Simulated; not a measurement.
# Ge: the cost of one run

Program: an electronic-structure code. Level of theory: DFT PBE+D3(BJ), scalar-relativistic, plane waves, PAW. These are calculated values, not measurements.

6 further runs of the same task are left out: 1 that didn't finish, 5 set aside as unsound or not needed.

## Step 1: Starting point

It takes space group P-3m1 (No. 164, trigonal). The conventional cell has a = 4.023 Å, b = 4.023 Å, c = 28.000 Å, α = 90.00°, β = 90.00°, γ = 120.00°. Ge (site symmetry 3m) is surrounded by 3 Ge at 2.42 Å.

Structure file:

```xyz
2
Lattice="4.0227 0.0000 0.0000 -2.0113 3.4838 0.0000 0.0000 0.0000 28.0000" Properties=species:S:1:pos:R:3 pbc="T T T"
Ge    0.0000    2.3225   14.3421
Ge    2.0113    1.1613   13.6579
```

This sheet was relaxed beforehand with the same method; its gap on the mesh is none (metal).

## Step 2: Plan of the scan

Atoms count from 1 in the order of the input.

The upper layer of a bilayer is slid over the lower one; relaxed at each slide: the heights of all atoms; the origin of the map has Ge4 above Ge1.

The axes are (1) slide of the upper layer along the first cell vector, from Ge4 above Ge1: 6 values from 0.000 to 0.833, periodic; (2) slide of the upper layer along the second cell vector, from Ge4 above Ge1: 6 values from 0.000 to 0.833, periodic.

Relaxed at each point: the heights of all atoms. Points are written as (first, second).

The two vectors of the plane (Å): (4.023, 0.000, 0.000); (-2.011, 3.484, 0.000).

## Step 3: The run at (0/6, 0/6) of the map's two axes

input.yaml reads:

```yaml
crystal:
  lattice:
    - [4.022689546, 0.0, 0.0]
    - [-2.011344773, 3.4837513384, 0.0]
    - [0.0, 0.0, 18.8685220369]
  atoms:
    - { symbol: Ge, position: [0.3333333333, 0.6666666667, 0.274757133] }
    - { symbol: Ge, position: [0.6666666667, 0.3333333333, 0.2384924474] }
    - { symbol: Ge, position: [0.0, 1.0, 0.5283149373] }
    - { symbol: Ge, position: [0.3333333333, 0.6666666667, 0.4920502518] }
basis:
  ecutwfc: 420
kpoints:
  mp_grid: { grid: [9, 9, 1] }
hamiltonian:
  xc: pbe
  pseudopotentials: { kind: paw, paw: { folder: soft_1 } }
  dispersion: d3bj
scf:
  occupations: { method: gaussian, width: 0.1 }
output:
  forces: true
  eigenvalues: true
relax:
  adjacent_minimum: "off"
  f_tol: 0.003
  max_steps: 20
  constraints: [{ site: 1 }, { sites: [0, 2, 3], fix: xy }]
efield:
  axis: 3
  dipole_correction: true
  ramp_width: 0.04
```

Command:

```sh
$ dft run input.yaml --threads 1 --pin off --max-ram 3072MiB --backend cpu --events-out ev --progress --plain --runs-dir out
```

**Question.** How long does this run take on 1 thread of Arm Neoverse V2, shared host, and how much memory does it need?

About 95 s, with a peak of 0.42 GiB.
